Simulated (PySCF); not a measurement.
# C5H9O2P: the cost of one run

Computed with PySCF 2.14.0 and routines of our own; the level stands in each step. Atoms count from 0.

### Step 1. The starting structure

17 atoms, charge 0, multiplicity 1; geometry from: GFN2-xTB.

### Step 2. Vibronic structure: TDDFT CAM-B3LYP/def2-SV(P)

Job settings and geometry (Å):

```
{"job": {"kind": "vib", "xc": "CAM-B3LYP", "basis": "def2-SV(P)", "tda": false}, "charge": 0, "multiplicity": 1}
C      3.221574     0.794659     0.514873
C      1.935286     0.421471    -0.021222
C      0.866022     0.085317    -0.458469
P     -0.708557    -0.310636    -1.171428
O     -1.252277     0.713808    -2.069915
O     -0.447037    -1.702777    -1.947658
C     -1.758697    -0.811021     0.240773
C     -1.968579     0.390526     1.145968
H      3.495257     1.787716     0.159985
H      3.183817     0.803324     1.603838
H      3.977094     0.079477     0.191045
H     -0.512112    -1.527662    -2.888108
H     -1.281677    -1.636371     0.768518
H     -2.706586    -1.161065    -0.174040
H     -1.012662     0.742285     1.531813
H     -2.422192     1.201142     0.579040
H     -2.615671     0.141836     1.985076
```

Level: TDDFT CAM-B3LYP/def2-SV(P) vertical-gradient vibronic structure (displaced harmonic oscillators, Condon), gas phase.

The run is started by

```console
$ OMP_NUM_THREADS=1 python excited_run.py task.json out
```

The driver reads the jobs from task.json and runs them one after another.

Q: Estimate the wall time and peak memory of this first job on 1 thread of Arm Neoverse N1, shared host.

About 92 s, with a peak of 0.92 GiB.
